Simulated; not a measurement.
**LiAgAs: one candidate structure**

Where does LiAgAs go from the start given, random cell with space group I4/mmm (No. 139)?

Program: an electronic-structure code. Level of theory: DFT PBE, scalar-relativistic, plane waves, PAW. These are calculated values, not measurements.

**1. Starting point**

The structure is tetragonal, space group I4/mmm (No. 139). The conventional cell has a = 5.788 Å, b = 5.788 Å, c = 7.043 Å, α = 90.00°, β = 90.00°, γ = 90.00°. Li (site symmetry mmm) has 2 As at 1.76 Å as nearest neighbours. Ag (site symmetry 4mm) is surrounded by 1 Ag at 2.35 Å. As (site symmetry -4m2) has 2 Li at 1.76 Å as nearest neighbours.

Structure file:

```
Li Ag As
1.0
    -2.89382    2.89382    3.52162
     2.89382   -2.89382    3.52162
     2.89382    2.89382   -3.52162
Li Ag As
2 2 2
Direct
  0.00000 0.50000 0.50000
  0.50000 0.00000 0.50000
  0.16667 0.16667 0.00000
  0.83333 0.83333 0.00000
  0.25000 0.75000 0.50000
  0.75000 0.25000 0.50000
```

**2. A loose first relaxation**

input.yaml

```yaml
crystal:
  lattice:
    - [-2.8938233895, 2.8938233895, 3.5216155084]
    - [2.8938233895, -2.8938233895, 3.5216155084]
    - [2.8938233895, 2.8938233895, -3.5216155084]
  atoms:
    - { symbol: Li, position: [0.0, 0.5, 0.5] }
    - { symbol: Li, position: [0.5, 0.0, 0.5] }
    - { symbol: Ag, position: [0.1666666667, 0.1666666667, 0.0] }
    - { symbol: Ag, position: [0.8333333333, 0.8333333333, 0.0] }
    - { symbol: As, position: [0.25, 0.75, 0.5] }
    - { symbol: As, position: [0.75, 0.25, 0.5] }
basis:
  ecutwfc: 420
kpoints:
  mp_grid: { grid: [4, 4, 4] }
hamiltonian:
  xc: pbe
scf:
  occupations: { method: gaussian, width: 0.1 }
  lower_state_search: "off"
output:
  forces: true
  stress: true
  eigenvalues: true
relax:
  adjacent_minimum: "off"
  f_tol: 0.04
  max_steps: 70
  cell: { stress_tol: 0.4 }
```

The run is started by

```
$ dft run input.yaml --threads 1 --pin off --max-ram 2560MiB --backend cpu --events-out ev --progress --plain --runs-dir out
```

Log:

```text
Warning: RAYON_NUM_THREADS=1 ignored (pool sized by the plan → 1); use --threads N
Engine: dft, aarch64-unknown-linux-gnu
Pseudopotentials: kind: paw
Pseudopotential: Li, paw, valence charge 3, recommended cutoff 420 eV (normal), Li.paw
Pseudopotential: Ag, paw, valence charge 19, recommended cutoff 420 eV (normal), Ag.paw
Pseudopotential: As, paw, valence charge 15, recommended cutoff 420 eV (normal), As.paw
Functional definition: PBE
  parameter kappa = 0.804
  parameter beta = 0.06672455060314922
  exchange = pbe_x(kappa = kappa, mu = beta*pi^2/3)
  correlation = pbe_c(beta = beta)
Crystal: 6 atoms, lattice volume = 117.963 Å³
Basis set: ecut = 420 eV, 2323 PW (Γ), exchange–correlation on 80×80×80 points (8 copies of the dense FFT grid, shifted against one another)
Bands: 45, of which v1, the nominal top of the filled ones, is band 37 counted from 1 (36 counted from 0)
Symmetry: 16 space group operations
Space group: I4/mmm (ITA 139), of the structure as read, at distance tolerance 4.9e-5 Å
k-points: 13 of 64
Non-local potential: Li, projectors of the file, l = 0: 3, l = 1: 2, l = 2: 1
Non-local potential: Ag, projectors of the file, l = 0: 3, l = 1: 2, l = 2: 2, l = 3: 1
Non-local potential: As, projectors of the file, l = 0: 2, l = 1: 2, l = 2: 3, l = 3: 1
PAW form: soft (Blöchl's): semilocal exchange-correlation on the pseudo side does not see the compensation charge
PAW one-centre angular grid: Li, 110 points (default); XC on 64 Gauss nodes
PAW one-centre angular grid: Ag, 590 points (default); XC on 64 Gauss nodes
PAW one-centre angular grid: As, 590 points (default); XC on 64 Gauss nodes
Initial density: superposition of atomic densities (neutral atoms: chi_scale 0, normalization atom), corrected by the library's trained network
Initial wavefunctions: pseudopotential atomic-orbital guess
Functional: x = pbe(κ = 0.804, μ = 0.2195149727645171), c = pbe(β = 0.06672455060314922)
SCF iter   1: F=—  HF=-25293.725788 eV  |F-HF|=—  |Δ(HF+E_count)|=         —  Δρ=7.66e-3  dr2=9.16e-2  ethr=1.77e-3  ⟨swp⟩=6.4  Hψ=2068  notcnv=0  defer=5
preconditioner: auto → LDOS  [metal: Δε(μ)=0.052 eV  Ē_g=8.445 eV  σ=0.100 eV  W_gap=0.27  n_scr=26 (ndim 8)  ℏωp=19.9 eV  f_vac=0.102  D(μ)=6.31/eV (n_scr^D=62)  β→1.0]
SCF iter   2: F=—  HF=-25293.709592 eV  |F-HF|=—  |Δ(HF+E_count)|=   1.62e-2  Δρ=4.34e-3  dr2=2.10e-2  ethr=1.24e-4  ⟨swp⟩=2.0  Hψ=972  notcnv=0  defer=34
SCF iter   3: F=—  HF=-25293.710023 eV  |F-HF|=—  |Δ(HF+E_count)|=   4.31e-4  Δρ=1.93e-3  dr2=7.42e-3  ethr=2.84e-5  ⟨swp⟩=2.0  Hψ=949  notcnv=0  defer=34
SCF iter   4: F=—  HF=-25293.707217 eV  |F-HF|=—  |Δ(HF+E_count)|=   2.81e-3  Δρ=7.90e-4  dr2=1.02e-3  ethr=1.00e-5  ⟨swp⟩=2.0  Hψ=902  notcnv=0  defer=34
SCF iter   5: F=—  HF=-25293.707000 eV  |F-HF|=—  |Δ(HF+E_count)|=   2.17e-4  Δρ=3.24e-4  dr2=1.49e-4  ethr=1.37e-6  ⟨swp⟩=2.0  Hψ=888  notcnv=0  defer=34
SCF iter   6: F=—  HF=-25293.706978 eV  |F-HF|=—  |Δ(HF+E_count)|=   2.23e-5  Δρ=1.48e-4  dr2=1.29e-5  ethr=2.01e-7  ⟨swp⟩=2.0  Hψ=731  notcnv=0  defer=34
SCF iter   7: F=—  HF=-25293.706970 eV  |F-HF|=—  |Δ(HF+E_count)|=   8.40e-6  Δρ=4.04e-5  dr2=1.79e-6  ethr=1.75e-8  ⟨swp⟩=2.0  Hψ=772  notcnv=0  defer=34
SCF iter   8: F=—  HF=-25293.706969 eV  |F-HF|=—  |Δ(HF+E_count)|=   2.97e-7  Δρ=1.17e-5  dr2=1.27e-7  ethr=2.42e-9  ⟨swp⟩=2.2  Hψ=919  notcnv=0  defer=34
SCF iter   9: F=-25293.706969 eV  HF=-25293.706969 eV  |F-HF|=3.06e-9  |Δ(HF+E_count)|=   4.07e-8  Δρ=3.58e-6  dr2=1.37e-8  ethr=1.35e-10  ⟨swp⟩=9.2  Hψ=2256  notcnv=0
SCF 1 converged in 9 iterations: F = -25293.706969 eV  dr2 = 1.37e-8
relax step   1: F+E_penalty+E_count = -25293.70696929 eV  Δ(F+E_penalty+E_count) = +0.000e0 eV  max|allowed force component| = 3.687e0 eV/Å  Δτ_max = 0.0000 Å  P = +23.988 GPa  Ω = 117.963 Å³  (9 SCF iters, dr2 threshold 1.00e-7 eV, accepted)
Crystal: 6 atoms, lattice volume = 121.091 Å³
Basis set: ecut = 420 eV, 2389 PW (Γ), exchange–correlation on 80×80×80 points (8 copies of the dense FFT grid, shifted against one another)
Initial density: handed on by an earlier stage of this run
Initial wavefunctions: those handed on with the density
iter 1 solved again at ethr=1.75e-5 eV; its pass at ethr=3.10e-3 eV (dr2=1.30e-2 eV) is discarded
SCF iter   1: F=—  HF=-25296.900762 eV  |F-HF|=—  |Δ(HF+E_count)|=         —  Δρ=4.00e-3  dr2=1.20e-2  ethr=1.75e-5  ⟨swp⟩=2.0  Hψ=3028  notcnv=0
preconditioner: auto → LDOS  [metal: Δε(μ)=0.094 eV  Ē_g=8.402 eV  σ=0.100 eV  W_gap=0.47  n_scr=26 (ndim 8)  ℏωp=19.7 eV  f_vac=0.101  D(μ)=3.09/eV (n_scr^D=14)  β→1.0]
SCF iter   2: F=—  HF=-25296.899678 eV  |F-HF|=—  |Δ(HF+E_count)|=   1.08e-3  Δρ=2.04e-3  dr2=6.12e-3  ethr=1.62e-5  ⟨swp⟩=2.0  Hψ=1054  notcnv=0
SCF iter   3: F=—  HF=-25296.897942 eV  |F-HF|=—  |Δ(HF+E_count)|=   1.74e-3  Δρ=6.58e-4  dr2=7.50e-4  ethr=8.28e-6  ⟨swp⟩=2.0  Hψ=1039  notcnv=0
SCF iter   4: F=—  HF=-25296.897742 eV  |F-HF|=—  |Δ(HF+E_count)|=   2.00e-4  Δρ=2.09e-4  dr2=4.75e-5  ethr=1.01e-6  ⟨swp⟩=2.0  Hψ=763  notcnv=0
SCF iter   5: F=—  HF=-25296.897742 eV  |F-HF|=—  |Δ(HF+E_count)|=   3.75e-7  Δρ=8.46e-5  dr2=7.64e-6  ethr=6.42e-8  ⟨swp⟩=2.0  Hψ=1046  notcnv=0
SCF iter   6: F=-25296.897742 eV  HF=-25296.897742 eV  |F-HF|=5.86e-8  |Δ(HF+E_count)|=   3.26e-7  Δρ=1.35e-5  dr2=1.64e-7  ethr=8.11e-10  ⟨swp⟩=4.2  Hψ=2561  notcnv=0
SCF 2 converged in 6 iterations: F = -25296.897742 eV  dr2 = 1.64e-7
relax step   2: F+E_penalty+E_count = -25296.89774249 eV  Δ(F+E_penalty+E_count) = -3.191e0 eV  max|allowed force component| = 1.362e0 eV/Å  Δτ_max = 0.0501 Å  P = +15.836 GPa  Ω = 121.091 Å³  energy of the carried Pulay correction = -6.324e-4 eV  (6 SCF iters, dr2 threshold 6.00e-7 eV, accepted)
Crystal: 6 atoms, lattice volume = 123.741 Å³
Basis set: ecut = 420 eV, 2397 PW (Γ), exchange–correlation on 80×80×80 points (8 copies of the dense FFT grid, shifted against one another)
iter 1 solved again at ethr=2.58e-5 eV; its pass at ethr=3.10e-3 eV (dr2=1.91e-2 eV) is discarded
SCF iter   1: F=—  HF=-25299.068976 eV  |F-HF|=—  |Δ(HF+E_count)|=         —  Δρ=3.25e-3  dr2=1.97e-2  ethr=2.58e-5  ⟨swp⟩=2.1  Hψ=3294  notcnv=0
preconditioner: auto → LDOS  [metal: Δε(μ)=0.042 eV  Ē_g=8.414 eV  σ=0.100 eV  W_gap=0.23  n_scr=26 (ndim 8)  ℏωp=19.5 eV  f_vac=0.113  D(μ)=2.70/eV (n_scr^D=14)  β→1.0]
SCF iter   2: F=—  HF=-25299.063698 eV  |F-HF|=—  |Δ(HF+E_count)|=   5.28e-3  Δρ=1.40e-3  dr2=3.31e-3  ethr=2.58e-5  ⟨swp⟩=2.0  Hψ=979  notcnv=0
SCF iter   3: F=—  HF=-25299.063150 eV  |F-HF|=—  |Δ(HF+E_count)|=   5.48e-4  Δρ=7.14e-4  dr2=9.52e-4  ethr=4.47e-6  ⟨swp⟩=2.0  Hψ=1040  notcnv=0
SCF iter   4: F=—  HF=-25299.062838 eV  |F-HF|=—  |Δ(HF+E_count)|=   3.12e-4  Δρ=1.54e-4  dr2=5.15e-5  ethr=1.29e-6  ⟨swp⟩=2.8  Hψ=1175  notcnv=0
SCF iter   5: F=—  HF=-25299.062819 eV  |F-HF|=—  |Δ(HF+E_count)|=   1.85e-5  Δρ=8.77e-5  dr2=8.96e-6  ethr=6.96e-8  ⟨swp⟩=2.0  Hψ=938  notcnv=0
SCF iter   6: F=-25299.062818 eV  HF=-25299.062818 eV  |F-HF|=8.01e-8  |Δ(HF+E_count)|=   1.44e-6  Δρ=1.56e-5  dr2=2.37e-7  ethr=8.11e-10  ⟨swp⟩=5.3  Hψ=3170  notcnv=0
SCF 3 converged in 6 iterations: F = -25299.062818 eV  dr2 = 2.37e-7
relax step   3: F+E_penalty+E_count = -25299.06281783 eV  Δ(F+E_penalty+E_count) = -2.165e0 eV  max|allowed force component| = 7.897e-1 eV/Å  Δτ_max = 0.0043 Å  P = +10.514 GPa  Ω = 123.741 Å³  energy of the carried Pulay correction = -1.155e-3 eV  (6 SCF iters, dr2 threshold 6.00e-7 eV, accepted)
[... from here on, the SCF cycles and remarks between the steps are left out ...]
relax step   4: F+E_penalty+E_count = -25300.69997488 eV  Δ(F+E_penalty+E_count) = -1.637e0 eV  max|allowed force component| = 4.317e-1 eV/Å  Δτ_max = 0.0110 Å  P = +6.598 GPa  Ω = 125.362 Å³  energy of the carried Pulay correction = -1.470e-3 eV  (6 SCF iters, dr2 threshold 6.00e-7 eV, accepted)
relax step   5: F+E_penalty+E_count = -25301.84346287 eV  Δ(F+E_penalty+E_count) = -1.143e0 eV  max|allowed force component| = 2.386e-1 eV/Å  Δτ_max = 0.0117 Å  P = +4.001 GPa  Ω = 125.696 Å³  energy of the carried Pulay correction = -1.534e-3 eV  (6 SCF iters, dr2 threshold 6.00e-7 eV, accepted)
relax step   6: F+E_penalty+E_count = -25302.55566774 eV  Δ(F+E_penalty+E_count) = -7.122e-1 eV  max|allowed force component| = 1.100e-1 eV/Å  Δτ_max = 0.0123 Å  P = +2.343 GPa  Ω = 124.980 Å³  energy of the carried Pulay correction = -1.396e-3 eV  (6 SCF iters, dr2 threshold 6.00e-7 eV, accepted)
relax step   7: F+E_penalty+E_count = -25302.85574846 eV  Δ(F+E_penalty+E_count) = -3.001e-1 eV  max|allowed force component| = 2.542e-2 eV/Å  Δτ_max = 0.0099 Å  P = +0.948 GPa  Ω = 123.950 Å³  energy of the carried Pulay correction = -1.196e-3 eV  (6 SCF iters, dr2 threshold 6.00e-7 eV, accepted)
relax step   8: F+E_penalty+E_count = -25302.86954196 eV  Δ(F+E_penalty+E_count) = -1.379e-2 eV  max|allowed force component| = 1.851e-2 eV/Å  Δτ_max = 0.0332 Å  P = +0.006 GPa  Ω = 124.263 Å³  energy of the carried Pulay correction = -1.257e-3 eV  (6 SCF iters, dr2 threshold 6.00e-7 eV, accepted)
relax step   9: F+E_penalty+E_count = -25303.19170285 eV  Δ(F+E_penalty+E_count) = -3.222e-1 eV  max|allowed force component| = 4.102e-2 eV/Å  Δτ_max = 0.0000 Å  P = +3.162 GPa  Ω = 124.263 Å³  stress off target by 8.90e0 GPa  SCF on the basis re-selected at this cell (its energy is not comparable with the rows above)  (7 SCF iters)
relax step  10: F+E_penalty+E_count = -25303.34072537 eV  Δ(F+E_penalty+E_count) = -1.490e-1 eV  max|allowed force component| = 4.181e-2 eV/Å  Δτ_max = 0.0050 Å  P = +1.709 GPa  Ω = 127.857 Å³  energy of the carried Pulay correction = -6.440e-4 eV  (6 SCF iters, dr2 threshold 6.00e-7 eV, accepted)
relax step  11: F+E_penalty+E_count = -25303.42968431 eV  Δ(F+E_penalty+E_count) = -8.896e-2 eV  max|allowed force component| = 6.253e-3 eV/Å  Δτ_max = 0.0932 Å  P = +0.485 GPa  Ω = 134.045 Å³  energy of the carried Pulay correction = -1.973e-3 eV  (7 SCF iters, dr2 threshold 6.00e-7 eV, accepted)
relax step  12: F+E_penalty+E_count = -25303.43224897 eV  Δ(F+E_penalty+E_count) = -2.565e-3 eV  max|allowed force component| = 2.191e-2 eV/Å  Δτ_max = 0.0007 Å  P = -0.183 GPa  Ω = 136.360 Å³  energy of the carried Pulay correction = -2.540e-3 eV  (5 SCF iters, dr2 threshold 6.00e-7 eV, accepted)
Basis set: ecut = 420 eV, 2697 PW (Γ), exchange–correlation on 90×90×90 points (8 copies of the dense FFT grid, shifted against one another)
iter 1 solved again at ethr=6.53e-8 eV; its pass at ethr=3.10e-3 eV (dr2=4.83e-5 eV) is discarded
SCF iter   1: F=—  HF=-25303.432368 eV  |F-HF|=—  |Δ(HF+E_count)|=         —  Δρ=2.69e-4  dr2=6.98e-6  ethr=6.53e-8  ⟨swp⟩=3.0  Hψ=3481  notcnv=0
preconditioner: auto → LDOS  [metal: Δε(μ)=0.087 eV  Ē_g=8.252 eV  σ=0.100 eV  W_gap=0.45  n_scr=34 (ndim 8)  ℏωp=18.5 eV  f_vac=0.158  D(μ)=1.50/eV (n_scr^D=10)  β→1.0]
SCF iter   2: F=—  HF=-25303.434399 eV  |F-HF|=—  |Δ(HF+E_count)|=   2.03e-3  Δρ=3.82e-5  dr2=1.91e-6  ethr=9.43e-9  ⟨swp⟩=2.2  Hψ=1071  notcnv=0
SCF iter   3: F=—  HF=-25303.434492 eV  |F-HF|=—  |Δ(HF+E_count)|=   9.30e-5  Δρ=2.03e-5  dr2=6.47e-7  ethr=2.59e-9  ⟨swp⟩=2.0  Hψ=1065  notcnv=0
SCF iter   4: F=—  HF=-25303.434494 eV  |F-HF|=—  |Δ(HF+E_count)|=   1.21e-6  Δρ=6.21e-6  dr2=4.77e-8  ethr=8.75e-10  ⟨swp⟩=2.2  Hψ=1004  notcnv=0
SCF iter   5: F=-25303.434494 eV  HF=-25303.434494 eV  |F-HF|=2.52e-8  |Δ(HF+E_count)|=   1.69e-7  Δρ=1.58e-6  dr2=3.18e-9  ethr=5.19e-12  ⟨swp⟩=3.5  Hψ=2386  notcnv=0
SCF 13 converged in 5 iterations: F = -25303.434494 eV  dr2 = 3.18e-9
relax step  13: F+E_penalty+E_count = -25303.43449385 eV  Δ(F+E_penalty+E_count) = -2.245e-3 eV  max|allowed force component| = 2.148e-2 eV/Å  Δτ_max = 0.0000 Å  P = -0.188 GPa  Ω = 136.360 Å³  stress off target by 3.45e-1 GPa  SCF on the basis re-selected at this cell (its energy is not comparable with the rows above)  (5 SCF iters)
basis re-selected at this cell: Δ(F+E_penalty+E_count) = -2.245e-3 eV, ΔP = -0.004 GPa vs the last step (what re-selecting the basis moved, of the pressure what is left beyond the Pulay correction that the steps carried, after the strain that the cell walked since its last selection, with what the two solves' SCF thresholds leave and, on support functions, any second-order correction that the steps lacked; it is no measure of the basis error at this ecutwfc). The dense FFT grid was sized anew with the basis: this SCF ran on 45×45×45 points, the steps before it on 40×40×40, so part of this shift can come from that change (see relax.cell in the input reference). This SCF's stress stands 3.45e-1 GPa from its target on what of the cell is left free (relax.cell.stress_tol is 4.00e-1 GPa) and its largest allowed force component is 2.15e-2 eV/Å (relax.f_tol is 4.00e-2 eV/Å): within both
SCF converged after 5 iterations
Free energy (F): -25303.434494 eV
Harris-Foulkes:  -25303.434494 eV  (|F-HF|=2.52e-8)
Internal energy: -25303.426963 eV  (E = F + TS)
E sigma→0 (E₀):  -25303.430728 eV
Entropy (-TS):   -0.007531 eV (-1.255 meV/atom)
Fermi energy:    7.154547 eV
--- Per-component energies (eV) ---
  E_band       = -1535.848563
  E_kinetic    = 1302.083810
  E_local      = -12050.794675  (includes V_loc(G=0)·N_el)
  E_nonlocal   = -1247.615933
  E_hartree    = 5749.095709
  E_xc         = -548.042703
  E_vxc        = -653.683953  (∫ρ·V_xc dr)
  E_paw        = -11516.134493  (= ΣΔE_a)
  E_vpaw       = -384.029455  (= ΣTr[D̂ρ^β])
  E_aug_tail   = 0.000677  (compensation charges beyond the density's cutoff)
  E_ewald      = -6992.019354
  E_smearing   = -0.007531  (= −TS)
  E_closure    = -0.000000  (closes the sum)
  Σ components = -25303.434494   (vs F -25303.434494, Δ=0.00e0)
--- Forces (eV/Å), atoms counted from 1 ---
  atom   1  Li     0.00000000    -0.00000000     0.00000000
  atom   2  Li     0.00000000     0.00000000     0.00000000
  atom   3  Ag     0.00000000    -0.00000000     0.02148024
  atom   4  Ag    -0.00000000    -0.00000000    -0.02148024
  atom   5  As     0.00000000     0.00000000     0.00000000
  atom   6  As    -0.00000000     0.00000000     0.00000000
  max |Σ_I F_I| component: 4.77e-18 eV/Å
--- Stress (GPa, compression-positive) ---
       -0.108901       0.000000       0.000000
        0.000000      -0.108901       0.000000
       -0.000000      -0.000000      -0.344981
  P = ⅓ Tr σ = -0.1876 GPa (-1.876 kbar)
--- Band table (eV; the first three rows and the last of 13) ---
  k-point 0: bands = ["-84.7059", "-84.7058", "-48.1960", "-48.1960", "-48.1946", "-48.1946", "-48.1632", "-48.1619", "-39.2056", "-39.2044", "-27.9228", "-27.9216", "-27.9157", "-27.9106", "-27.8137", "-27.8137", "-27.8129", "-27.8129", "-27.7890", "-27.7878", "-3.9651", "-2.8251", "2.5463", "2.6130", "2.6178", "2.6178", "2.6497", "2.7743", "2.7743", "2.9234", "3.2044", "4.0333", "4.9103", "4.9103", "5.0887", "6.7462", "7.1834", "7.1834", "7.2840", "8.4574", "10.1225", "10.1225", "11.0247", "11.2401", "14.4232"]
  k-point 1: bands = ["-84.7059", "-84.7059", "-48.1961", "-48.1955", "-48.1952", "-48.1946", "-48.1632", "-48.1619", "-39.2054", "-39.2047", "-27.9220", "-27.9214", "-27.9144", "-27.9119", "-27.8138", "-27.8134", "-27.8133", "-27.8130", "-27.7885", "-27.7881", "-3.5424", "-2.9116", "2.0647", "2.2507", "2.3456", "2.4067", "2.7900", "2.8814", "2.9658", "2.9750", "3.1131", "3.2707", "4.3165", "4.5654", "5.3950", "5.9714", "7.0963", "7.8219", "8.5243", "9.1947", "10.8993", "11.3957", "12.4169", "12.8770", "13.4393"]
  k-point 2: bands = ["-84.7059", "-84.7059", "-48.1963", "-48.1962", "-48.1946", "-48.1945", "-48.1631", "-48.1620", "-39.2051", "-39.2049", "-27.9213", "-27.9213", "-27.9131", "-27.9131", "-27.8139", "-27.8139", "-27.8130", "-27.8130", "-27.7884", "-27.7879", "-2.9951", "-2.9774", "1.6589", "1.7686", "2.1367", "2.1620", "2.5940", "2.7828", "2.8848", "2.9881", "3.0764", "3.1259", "3.7464", "4.2686", "5.7594", "5.8648", "7.2081", "9.6640", "9.7933", "10.5539", "10.6167", "11.1906", "13.1661", "13.4975", "13.9418"]
  k-point 12: bands = ["-84.7059", "-84.7059", "-48.1960", "-48.1960", "-48.1945", "-48.1945", "-48.1631", "-48.1621", "-39.2055", "-39.2046", "-27.9228", "-27.9216", "-27.9157", "-27.9106", "-27.8136", "-27.8136", "-27.8129", "-27.8129", "-27.7895", "-27.7873", "-3.9464", "-2.7941", "2.5419", "2.5544", "2.5764", "2.5764", "2.6326", "2.9184", "2.9184", "3.1893", "3.3250", "3.7360", "4.0438", "4.4662", "4.4662", "6.6168", "7.4738", "7.4738", "7.8602", "10.0134", "11.0385", "12.2952", "12.2952", "12.9230", "13.8301"]
--- Relaxed structure (11 steps of the walk, 11 accepted, 2 SCFs on fresh bases) ---
  F+E_penalty+E_count = -25303.43449385 eV   max|allowed force component| = 2.148e-2 eV/Å   (the final SCF, on the basis selected at the relaxed cell)
  cell:  # Å, volume = 136.3605 Å³
    - [-2.619688467534132, 2.619688467534132, 4.967401547526757]
    - [2.619688467534132, -2.619688467534132, 4.967401547526757]
    - [2.619688467534132, 2.619688467534132, -4.967401547526757]
  atoms:
    - { symbol: Li, position: [3.694448198218316e-19, 0.5, 0.5] }
    - { symbol: Li, position: [0.5, 3.6944481982183215e-19, 0.5] }
    - { symbol: Ag, position: [0.18987607991618533, 0.18987607991618533, -4.713395142910043e-35] }
    - { symbol: Ag, position: [0.810123920083815, 0.810123920083815, -2.7953644091689988e-34] }
    - { symbol: As, position: [0.24999999999999997, 0.7500000000000001, 0.5000000000000001] }
    - { symbol: As, position: [0.7500000000000001, 0.24999999999999997, 0.5000000000000001] }
```

Wall time 50 s (1 thread of Arm Neoverse V2, shared host); peak memory 0.45 GiB.

Relaxation path:

| step | energy from step 1 (eV/cell) | largest force component (eV/Å) | pressure (GPa) | volume (Å³) |
| --- | --- | --- | --- | --- |
| 1 | 0.0000 | 3.6874 | 23.99 | 117.96 |
| 2 | -3.1908 | 1.3617 | 15.84 | 121.09 |
| 3 | -5.3558 | 0.7897 | 10.51 | 123.74 |
| 4 | -6.9930 | 0.4317 | 6.60 | 125.36 |
| 5 | -8.1365 | 0.2386 | 4.00 | 125.70 |
| 6 | -8.8487 | 0.1100 | 2.34 | 124.98 |
| 7 | -9.1488 | 0.0254 | 0.95 | 123.95 |
| 8 | -9.1626 | 0.0185 | 0.01 | 124.26 |
| 9 | -9.4847 | 0.0410 | 3.16 | 124.26 |
| 10 | -9.6338 | 0.0418 | 1.71 | 127.86 |
| 11 | -9.7227 | 0.0063 | 0.48 | 134.04 |
| 12 | -9.7253 | 0.0219 | -0.18 | 136.36 |
| 13 | -9.7275 | 0.0215 | -0.19 | 136.36 |

Step 1 is the start. Steps 9, 13 each repeat the geometry before them on a plane-wave basis chosen anew, so the energy can jump there without any move.

Lengths and angles in the start's conventional setting:

|  | before | after | change |
| --- | --- | --- | --- |
| a (Å) | 5.788 | 5.239 | -9.5 % |
| b (Å) | 5.788 | 5.239 | -9.5 % |
| c (Å) | 7.043 | 9.935 | +41.1 % |
| volume (Å³/atom) | 19.66 | 22.73 | +15.6 % |
| shortest distance (Å) | 1.761 | 2.484 | +41.1 % |
| space group (0.01 Å) | I4/mmm | I4/mmm | same |

Forces and stress were held to the start's 16 operations: a distortion of lower symmetry was not tested.

(Part 1 of 3 ends here.)
